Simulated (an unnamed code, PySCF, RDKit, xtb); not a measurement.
# Isomers of GeH3S3F, a sample narrowed down

A sample of isomers of GeH3S3F is drawn. Aim: find which of them has the lowest free energy at 298.15 K, then its properties. The sample is small against all isomers, and the most stable one of this formula need not be in it. One structure proposed beforehand is put among the starts (marked given), to see whether the search confirms or beats it.

The funnel: GFN2-xTB relaxations, single points with a density functional, relaxations at PBE0-D4/def2-SVP, harmonic vibrations (at GFN2-xTB), and a last energy at a higher level. All values are calculated.

### Step 1. Possible bonding patterns

Isomers were drawn by moving bonds and hydrogen atoms under normal valences; this is a sample, not all of them. O–O, O–halogen and N–halogen bonds and N–N–N chains are not drawn. That gives 7 candidates.

| label | SMILES | spin |
| --- | --- | --- |
| c163 | [F][GeH2][S]SS | singlet |
| c230 | [F][Ge@H]([SH])[S]S | singlet |
| c250 | [F][Ge]([SH])([SH])[SH] | singlet |
| c288 | F[S][GeH2][S]S | singlet |
| c365 | F[S][GeH]([SH])[SH] | singlet |
| c557 | FS[S][GeH2][SH] | singlet |
| c907 | FSS[S][GeH3] | singlet |

Candidates are built by distance geometry, with a force field where one applies, in up to four conformers (letters a to d).

### Step 2. Search with GFN2-xTB

All 19 starts are relaxed the same way. One of them, c907b (drawn by moving bonds, embedded by distance geometry and UFF), in full:

The input, start.xyz:

```xyz
8
c907b
F     -2.622125     0.928299     0.724290
Ge     0.536393    -0.299344     1.739285
S     -2.061013     2.537087     0.748057
S     -0.214730     2.007801    -0.199606
S      0.815528     1.872791     1.702691
H      1.418599    -0.913668     2.910986
H     -0.921251    -0.707080     2.005086
H      0.982161    -0.977563     0.386317
```

Started as:

```
$ xtb start.xyz --gfn 2 --opt
```

The log of the run, shortened:

```text
* xtb version 6.7.1
[...]
          :  # basis functions                  47          :
[...]
          :  # electrons                        32          :
[...]
          :  Hamiltonian                  GFN2-xTB          :
[...]
          :  net charge                          0          :
          :  unpaired electrons                  0          :
[...]
   *** convergence criteria satisfied after 14 iterations ***
[...]
   *** GEOMETRY OPTIMIZATION CONVERGED AFTER 43 ITERATIONS ***
[...]
   *** convergence criteria satisfied after 3 iterations ***
[...]
         ::                     SUMMARY                     ::
         :::::::::::::::::::::::::::::::::::::::::::::::::::::
         :: total energy             -17.976084087462 Eh    ::
         :: gradient norm              0.000885314361 Eh/a0 ::
         :: HOMO-LUMO gap              2.758710048665 eV    ::
         ::.................................................::
         :: SCC energy               -18.015305568407 Eh    ::
         :: -> isotropic ES            0.009874609146 Eh    ::
         :: -> anisotropic ES          0.001770067192 Eh    ::
         :: -> anisotropic XC          0.007376570314 Eh    ::
         :: -> dispersion             -0.008351787422 Eh    ::
         :: repulsion energy           0.039221480945 Eh    ::
         :: add. restraining           0.000000000000 Eh    ::
         :: total charge              -0.000000000000 e     ::
         :::::::::::::::::::::::::::::::::::::::::::::::::::::
[...]
        16        2.0000           -0.3982971             -10.8382 (HOMO)
        17                         -0.2969164              -8.0795 (LUMO)
[...]
     #   Z          covCN         q      C6AA      α(0)
     1   9 F        0.784    -0.233    11.584     4.020
     2  32 Ge       3.740     0.156   168.563    23.306
     3  16 S        1.782     0.201   133.111    19.419
     4  16 S        1.993     0.012   140.566    19.955
     5  16 S        1.879    -0.173   148.377    20.502
     6   1 H        0.938    -0.004     3.129     2.766
     7   1 H        0.939     0.026     2.642     2.541
     8   1 H        0.939     0.016     2.797     2.615
[...]
     #   Z sym  total        # sym  WBO       # sym  WBO       # sym  WBO
 ---------------------------------------------------------------------------
     1   9 F    1.154 --     3 S    0.985
     2  32 Ge   3.524 --     5 S    0.927     6 H    0.843     8 H    0.836
                             7 H    0.831
     3  16 S    2.539 --     4 S    1.422     1 F    0.985     5 S    0.130
     4  16 S    2.602 --     3 S    1.422     5 S    1.075
     5  16 S    2.285 --     4 S    1.075     2 Ge   0.927     3 S    0.130
     6   1 H    1.000 --     2 Ge   0.843
     7   1 H    0.999 --     2 Ge   0.831
     8   1 H    1.000 --     2 Ge   0.836
 ---------------------------------------------------------------------------
[...]
molecular dipole:
                 x           y           z       tot (Debye)
 q only:       -0.011      -0.061       0.108
   full:        0.041      -0.083       0.039       0.256
molecular quadrupole (traceless):
[...]
          | TOTAL ENERGY              -17.976084087462 Eh   |
          | GRADIENT NORM               0.000885314361 Eh/α |
          | HOMO-LUMO GAP               2.758710048665 eV   |
           -------------------------------------------------
[...]
```

### Step 3. Distinct minima at GFN2-xTB

19 of the 19 relaxations converged; 1 ended on a minimum already found. 18 distinct structures remain:

| label | start | SMILES after | spin | energy (kcal/mol) |
| --- | --- | --- | --- | --- |
| c250a | given | [F][Ge]([SH])([SH])[SH] | singlet | 0.0 |
| c250b | drawn | [F][Ge]([SH])([SH])[SH] | singlet | 0.3 |
| c230a | drawn | [F][Ge@H]([SH])[S]S | singlet | 15.9 |
| c230d | drawn | [F][Ge@H]([SH])[S]S | singlet | 15.9 |
| c230b | drawn | [F][Ge@H]([SH])[S]S | singlet | 16.0 |
| c163b | drawn | [F][GeH2][S]SS | singlet | 25.5 |
| c163a | drawn | [F][GeH2][S]SS | singlet | 26.1 |
| c365b | drawn | F[S][GeH]([SH])[SH] | singlet | 42.1 |
| c365a | drawn | F[S][GeH]([SH])[SH] | singlet | 42.6 |
| c557b | drawn | FS[S][GeH2][SH] | singlet | 47.9 |
| c557a | drawn | FS[S][GeH2][SH] | singlet | 48.5 |
| c557c | drawn | FS[S][GeH2][SH] | singlet | 49.3 |
| c907b | drawn | FSS[S][GeH3] | singlet | 55.2 |
| c288d | drawn | F[S][GeH2][S]S | singlet | 57.9 |
| c907a | drawn | FSS[S][GeH3] | singlet | 58.0 |
| c288b | drawn | F[S][GeH2][S]S | singlet | 58.2 |
| c288a | drawn | F[S][GeH2][S]S | singlet | 58.2 |
| c288c | drawn | F[S][GeH2][S]S | singlet | 58.3 |

### Step 4. Screening with a density functional

A choice of the minima (the low ones first, few conformers of a pattern, up to a cap) and the lowest that fell apart get a single point at r2SCAN-D4/def2-SVP on the tight-binding geometry, and one at HF/STO-3G for comparison. The lowest singlets are also tried as triplets at the same geometry (label ending in t). Within 30 kcal/mol but not screened, among others: c230b. The first, c250a:

The input, input.yaml:

```yaml
crystal:
  periodic: [false, false, false]
  atoms:
    - symbol: F
      position_ang: [-1.131435, -0.557610, 1.452434]
    - symbol: Ge
      position_ang: [-0.183006, 0.039858, 0.040176]
    - symbol: S
      position_ang: [1.912288, 0.077544, 0.894827]
    - symbol: S
      position_ang: [-1.104743, 2.028537, -0.437869]
    - symbol: S
      position_ang: [-0.422773, -1.471282, -1.608954]
    - symbol: H
      position_ang: [1.460572, 0.212463, 2.134061]
    - symbol: H
      position_ang: [-0.554956, 2.057204, -1.647258]
    - symbol: H
      position_ang: [0.116252, -2.443914, -0.883217]
basis:
  gaussian: {orbitals: def2-SVP}
hamiltonian: {xc: r2scan, dispersion: d4}
scf: {lower_state_search: "off"}
output: {orbitals: {seedname: orbitals}}
```

Started as:

```
$ dft run input.yaml --threads 2 --pin off --max-ram 5220MiB --events-out events.jsonl --progress --plain --runs-dir runs
```

The log of the run, shortened:

```text
Warning: RAYON_NUM_THREADS=2 ignored (pool sized by the plan → 2); use --threads N
Functional definition: r2SCAN
  name "r2SCAN"
[...]
1288 factors; their error is unknown
[...]
mean field -91770.58500915 eV, -3372.5067947496 hartree, gradient 1.1e-6 eV, S^2 0.000000; 0 other end points of the search recorded, 0 dependent functions left out
reference -91770.58501761 eV, -3372.5067950604 hartree; 46, 46 occupied and 69, 69 virtual orbitals, 1288 factors
Total energy: -91770.65073622 eV, -3372.5092101749 hartree
Checks for a lower state left out: stability, starts, cluster_reference, orbital_swaps, neighbouring_geometries, increment
```

It took 2.2 s on 2 threads of Intel Xeon Platinum 8375C at 2.90GHz (Ice Lake), shared host.

Relative energies in kcal/mol, each column from its lowest structure that stays in one piece:

| label | SMILES | spin | GFN2-xTB | HF/STO-3G | r2SCAN-D4/def2-SVP |
| --- | --- | --- | --- | --- | --- |
| c250a | [F][Ge]([SH])([SH])[SH] | singlet | 0.0 | 0.0 | 0.0 |
| c250b | [F][Ge]([SH])([SH])[SH] | singlet | 0.3 | 1.3 | 2.6 |
| c230a | [F][Ge@H]([SH])[S]S | singlet | 15.9 | 16.4 | 24.0 |
| c230d | [F][Ge@H]([SH])[S]S | singlet | 15.9 | 18.6 | 24.6 |
| c163b | [F][GeH2][S]SS | singlet | 25.5 | 27.0 | 42.4 |
| c163a | [F][GeH2][S]SS | singlet | 26.1 | 28.3 | 44.1 |
| c250at | [F][Ge]([SH])([SH])[SH] | triplet | – | – | 93.1 |
| c230at | [F][Ge@H]([SH])[S]S | triplet | – | – | 112.1 |

Measured from c250a, GFN2-xTB misplaces c163a by 18 kcal/mol against r2SCAN-D4/def2-SVP, so minima dropped on its energies alone could hide the lowest isomer.

### Step 5. Refinement at PBE0-D4/def2-SVP

3 candidates are relaxed at PBE0-D4/def2-SVP (chosen among the lowest in one piece). The first, c250a:

The input, input.yaml:

```yaml
crystal:
  periodic: [false, false, false]
  atoms:
    - {symbol: F, position_ang: [-1.131435, -0.557610, 1.452434]}
    - {symbol: Ge, position_ang: [-0.183006, 0.039858, 0.040176]}
    - {symbol: S, position_ang: [1.912288, 0.077544, 0.894827]}
    - {symbol: S, position_ang: [-1.104743, 2.028537, -0.437869]}
    - {symbol: S, position_ang: [-0.422773, -1.471282, -1.608954]}
    - {symbol: H, position_ang: [1.460572, 0.212463, 2.134061]}
    - {symbol: H, position_ang: [-0.554956, 2.057204, -1.647258]}
    - {symbol: H, position_ang: [0.116252, -2.443914, -0.883217]}
basis:
  gaussian:
    orbitals: def2-SVP
relax:
  f_tol: 0.006
magnetization:
  spin_polarized: false
hamiltonian:
  xc: {name: PBE0}
  dispersion: d4
scf:
  lower_state_search: off
```

Started as:

```
$ dft run input.yaml --threads 2 --pin off --max-ram 5220MiB --events-out events.jsonl --progress --plain --runs-dir runs
```

The log of the run, shortened:

```text
Warning: RAYON_NUM_THREADS=2 ignored (pool sized by the plan → 2); use --threads N
[...]
Functional definition: PBE0
  name "PBE0"
[...]
1150 factors; integrals over basis functions are off by at most 2.6e-4 eV
[...]
mean field -91752.84637114 eV, -3371.8549118263 hartree, gradient 6.3e-6 eV, S^2 0.000000; 0 other end points of the search recorded, 0 dependent functions left out
[...]
reference -91752.84639442 eV, -3371.8549126820 hartree; 46, 46 occupied and 69, 69 virtual orbitals, 1150 factors
relax step   1: F+E_penalty+E_count = -91753.08650709 eV  Δ(F+E_penalty+E_count) = +0.000e0 eV  max|allowed force component| = 1.179e0 eV/Å  Δτ_max = 0.0000 Å  (14 SCF iters, accepted)
[...]
relax step   4: F+E_penalty+E_count = -91753.25170721 eV  Δ(F+E_penalty+E_count) = -1.806e-3 eV  max|allowed force component| = 4.230e-1 eV/Å  Δτ_max = 0.2000 Å  (19 SCF iters, accepted)
[...]
Total energy: -91753.28656368 eV, -3371.8710886037 hartree
Atom 0 at    -1.278352    -0.564469     1.464703 Å, force     0.001452     0.001684    -0.003778 eV/Å
Atom 1 at    -0.326157    -0.084870     0.090830 Å, force     0.000588    -0.002255     0.004707 eV/Å
Atom 2 at     1.785616    -0.050007     0.731326 Å, force    -0.000118    -0.000153    -0.000590 eV/Å
Atom 3 at    -1.190394     1.863115    -0.469987 Å, force     0.002840     0.000415    -0.003409 eV/Å
Atom 4 at    -0.527373    -1.534854    -1.550108 Å, force    -0.000799    -0.000569    -0.001697 eV/Å
Atom 5 at     1.500762     0.600550     1.882432 Å, force     0.000203     0.000516     0.000350 eV/Å
Atom 6 at    -0.136970     2.160135    -1.263828 Å, force    -0.003529    -0.001799     0.003610 eV/Å
Atom 7 at     0.265066    -2.446800    -0.941169 Å, force    -0.000637     0.002161     0.000807 eV/Å
Dipole moment:     0.384727     0.094238    -0.097154 e Å
Checks for a lower state left out: stability, starts, cluster_reference, orbital_swaps, neighbouring_geometries, increment
```

Wall time 42 s (2 threads of Intel Xeon Platinum 8375C at 2.90GHz (Ice Lake), shared host).

Energy change by step (eV): 0.0000, -0.1153, -0.1634, -0.1652, -0.1904, -0.1951, -0.1969, -0.1982, -0.1989, -0.1994, -0.1998, -0.1999, -0.1999, -0.2000, -0.2000.

After the run. Bond lengths: F1–Ge2 1.739 Å, Ge2–S3 2.207 Å, Ge2–S4 2.204 Å, Ge2–S5 2.199 Å, S3–H6 1.353 Å, S4–H7 1.352 Å, S5–H8 1.353 Å. Angles: F1–Ge2–S3 107.4°, F1–Ge2–S4 103.3°, F1–Ge2–S5 111.0°, S3–Ge2–S4 115.8°, S3–Ge2–S5 108.3°, S4–Ge2–S5 110.9°, Ge2–S3–H6 93.0°, Ge2–S4–H7 92.2°, Ge2–S5–H8 93.2°.

### Step 6. After refinement

| label | spin | r2SCAN-D4/def2-SVP (kcal/mol) | PBE0-D4/def2-SVP, relaxed (kcal/mol) | time |
| --- | --- | --- | --- | --- |
| c250b | singlet | 2.6 | 0.0 | 96 s |
| c250a | singlet | 0.0 | 0.2 | 42 s |
| c230a | singlet | 24.0 | 24.4 | 46 s |

c250b: Bond lengths: F1–Ge2 1.745 Å, Ge2–S3 2.198 Å, Ge2–S4 2.200 Å, Ge2–S5 2.213 Å, S3–H6 1.352 Å, S4–H7 1.351 Å, S5–H8 1.352 Å. Angles: F1–Ge2–S3 108.5°, F1–Ge2–S4 111.1°, F1–Ge2–S5 102.4°, S3–Ge2–S4 106.1°, S3–Ge2–S5 115.7°, S4–Ge2–S5 112.9°, Ge2–S3–H6 92.9°, Ge2–S4–H7 92.1°, Ge2–S5–H8 90.9°.

c250a: Bond lengths: F1–Ge2 1.739 Å, Ge2–S3 2.207 Å, Ge2–S4 2.204 Å, Ge2–S5 2.199 Å, S3–H6 1.353 Å, S4–H7 1.352 Å, S5–H8 1.353 Å. Angles: F1–Ge2–S3 107.4°, F1–Ge2–S4 103.3°, F1–Ge2–S5 111.0°, S3–Ge2–S4 115.8°, S3–Ge2–S5 108.3°, S4–Ge2–S5 110.9°, Ge2–S3–H6 93.0°, Ge2–S4–H7 92.2°, Ge2–S5–H8 93.2°.

c230a: Bond lengths: F1–Ge2 1.741 Å, Ge2–S3 2.208 Å, Ge2–S4 2.226 Å, S4–S5 2.091 Å, Ge2–H6 1.530 Å, S3–H7 1.352 Å, S5–H8 1.356 Å. Angles: F1–Ge2–S3 108.8°, F1–Ge2–S4 104.7°, S3–Ge2–S4 111.2°, Ge2–S4–S5 93.6°, F1–Ge2–H6 109.6°, S3–Ge2–H6 109.5°, S4–Ge2–H6 112.9°, Ge2–S3–H7 92.9°, S4–S5–H8 97.5°.

### Step 7. Harmonic analysis of the finalists

The lowest few in one piece go on as finalists. In this search the thermal terms come from GFN2-xTB at its own nearest minimum. The first, c250a:

The input, start.xyz:

```xyz
8
c250a
F     -1.278352    -0.564469     1.464703
Ge    -0.326157    -0.084870     0.090830
S      1.785616    -0.050007     0.731326
S     -1.190394     1.863115    -0.469987
S     -0.527373    -1.534854    -1.550108
H      1.500762     0.600550     1.882432
H     -0.136970     2.160135    -1.263828
H      0.265066    -2.446800    -0.941169
```

Started as:

```
$ xtb start.xyz --gfn 2 --ohess tight
```

The log of the run, shortened:

```text
* xtb version 6.7.1
[...]
          :  # basis functions                  47          :
[...]
          :  # electrons                        32          :
[...]
          :  Hamiltonian                  GFN2-xTB          :
[...]
          :  net charge                          0          :
          :  unpaired electrons                  0          :
[...]
   *** convergence criteria satisfied after 12 iterations ***
[...]
   *** GEOMETRY OPTIMIZATION CONVERGED AFTER 19 ITERATIONS ***
[...]
   *** convergence criteria satisfied after 3 iterations ***
[...]
         ::                     SUMMARY                     ::
         :::::::::::::::::::::::::::::::::::::::::::::::::::::
         :: total energy             -18.064229096137 Eh    ::
         :: gradient norm              0.000307617375 Eh/a0 ::
         :: HOMO-LUMO gap              2.901032007445 eV    ::
         ::.................................................::
         :: SCC energy               -18.105328341130 Eh    ::
         :: -> isotropic ES            0.011899760158 Eh    ::
         :: -> anisotropic ES          0.000911998528 Eh    ::
         :: -> anisotropic XC          0.006885614798 Eh    ::
         :: -> dispersion             -0.007532984897 Eh    ::
         :: repulsion energy           0.041099244993 Eh    ::
         :: add. restraining           0.000000000000 Eh    ::
         :: total charge              -0.000000000000 e     ::
         :::::::::::::::::::::::::::::::::::::::::::::::::::::
[...]
        16        2.0000           -0.4137021             -11.2574 (HOMO)
        17                         -0.3070913              -8.3564 (LUMO)
[...]
     #   Z          covCN         q      C6AA      α(0)
     1   9 F        0.712    -0.291    12.231     4.130
     2  32 Ge       3.363     0.401   173.176    24.119
     3  16 S        1.805    -0.244   151.517    20.718
     4  16 S        1.808    -0.210   150.006    20.615
     5  16 S        1.807    -0.222   150.511    20.649
     6   1 H        0.923     0.193     1.136     1.667
     7   1 H        0.923     0.183     1.189     1.705
     8   1 H        0.923     0.191     1.147     1.675
[...]
          | TOTAL ENERGY              -18.064229096128 Eh   |
          | TOTAL ENTHALPY            -18.026430471468 Eh   |
          | TOTAL FREE ENERGY         -18.074885397808 Eh   |
          | GRADIENT NORM               0.000307599298 Eh/α |
[...]
```

### Step 8. Thermal terms of the finalists

As xtb prints them, at 298.15 K, with its own treatment of low modes:

| label | SMILES | spin | lowest mode (cm⁻¹) | zero-point (kcal/mol) | G − E (kcal/mol) |
| --- | --- | --- | --- | --- | --- |
| c250b | [F][Ge]([SH])([SH])[SH] | singlet | 43 | 16.7 | -6.8 |
| c250a | [F][Ge]([SH])([SH])[SH] | singlet | 65 | 16.7 | -6.7 |
| c230a | [F][Ge@H]([SH])[S]S | singlet | 21 | 16.6 | -6.3 |

### Step 9. The final energy

Each finalist gets a single point at CCSD(T)/def2-SVP + MP2/def2-TZVPP - MP2/def2-SVP.

c250b, CCSD(T)/def2-SVP:

The input, input.yaml:

```yaml
crystal:
  periodic: [false, false, false]
  atoms:
    - {symbol: F, position_ang: [-1.604512, 1.137732, 2.153586]}
    - {symbol: Ge, position_ang: [-1.399862, 1.668372, 0.503949]}
    - {symbol: S, position_ang: [0.037470, 3.331009, 0.477839]}
    - {symbol: S, position_ang: [-3.279022, 2.472448, -0.308605]}
    - {symbol: S, position_ang: [-0.743289, -0.184929, -0.512530]}
    - {symbol: H, position_ang: [0.936713, 2.655949, 1.229103]}
    - {symbol: H, position_ang: [-3.625004, 1.273891, -0.828193]}
    - {symbol: H, position_ang: [-0.999591, -0.910825, 0.599432]}
basis:
  gaussian:
    orbitals: def2-SVP
correlation:
  method: ccsd_t
  frozen_orbitals: {H: 0, F: 1, Ge: 9, S: 5}
```

Started as:

```
$ dft run input.yaml --threads 2 --pin off --max-ram 5220MiB --events-out events.jsonl --progress --plain --runs-dir runs
```

The log of the run, shortened:

```text
Warning: RAYON_NUM_THREADS=2 ignored (pool sized by the plan → 2); use --threads N
Functional definition: HF
  name "HF"
[...]
1079 factors; integrals over basis functions are off by at most 1.1e-3 eV
[...]
mean field -91662.81610891 eV, -3368.5463607140 hartree, gradient 6.4e-6 eV, S^2 0.000000; 0 other end points of the search recorded, 0 dependent functions left out
25 core orbitals not correlated: weight in the atoms' cores, before any rotation towards them, 1.000 or more for the frozen orbitals, at most 0.000 for the correlated occupied ones
reference -91662.81610891 eV, -3368.5463607140 hartree; 21, 21 occupied and 69, 69 virtual orbitals, 1079 factors
second order -21.83340614 eV of doubles, -0.00000000 eV of singles
cycle   1  -22.25783400 eV  change   -4.2e-1 eV  update   1.1e-1
[...]
cycle   8  -22.94870687 eV  change    1.8e-5 eV  update   4.7e-5
perturbative correction -0.63363959 eV, -0.0232858254 hartree
Total energy: -91686.39845536 eV, -3369.4129959616 hartree
```

It took 11 s on 2 threads of Intel Xeon Platinum 8375C at 2.90GHz (Ice Lake), shared host; peak memory 0.52 GiB.

### Step 10. c250b at MP2/def2-TZVPP

input.yaml, as its differences from that of step 9:

```diff
@@ -13,5 +13,5 @@
   gaussian:
-    orbitals: def2-SVP
+    orbitals: def2-TZVPP
 correlation:
-  method: ccsd_t
+  method: mp2
   frozen_orbitals: {H: 0, F: 1, Ge: 9, S: 5}
```

Started as:

```
$ dft run input.yaml --threads 2 --pin off --max-ram 5220MiB --events-out events.jsonl --progress --plain --runs-dir runs
```

The log of the run:

```text
Warning: RAYON_NUM_THREADS=2 ignored (pool sized by the plan → 2); use --threads N
[... 2 set-up lines as earlier in the session ...]
  exchange = exact_x
  correlation = 0
1476 factors; integrals over basis functions are off by at most 8.4e-4 eV
mean field evaluation 1: about -91681.7436 eV, gradient 3.5e1 eV
mean field evaluation 2: about -91681.9835 eV, gradient 3.5e1 eV
mean field evaluation 4: about -91684.8863 eV, gradient 3.6e0 eV
mean field evaluation 8: about -91684.9664 eV, gradient 3.9e-1 eV
mean field evaluation 16: about -91684.9673 eV, gradient 1.9e-6 eV
mean field -91684.96731398 eV, -3369.3604024858 hartree, gradient 1.9e-6 eV, S^2 0.000000; 0 other end points of the search recorded, 0 dependent functions left out
25 core orbitals not correlated: weight in the atoms' cores, before any rotation towards them, 1.000 or more for the frozen orbitals, at most 0.000 for the correlated occupied ones
reference -91684.96731398 eV, -3369.3604024858 hartree; 21, 21 occupied and 201, 201 virtual orbitals, 1476 factors
second order -27.99893067 eV of doubles, -0.00000000 eV of singles
Total energy: -91712.96624465 eV, -3370.3893442097 hartree
```

It took 7.8 s on 2 threads of Intel Xeon Platinum 8375C at 2.90GHz (Ice Lake), shared host; peak memory 0.67 GiB.

(Continued in part 2 of 2.)
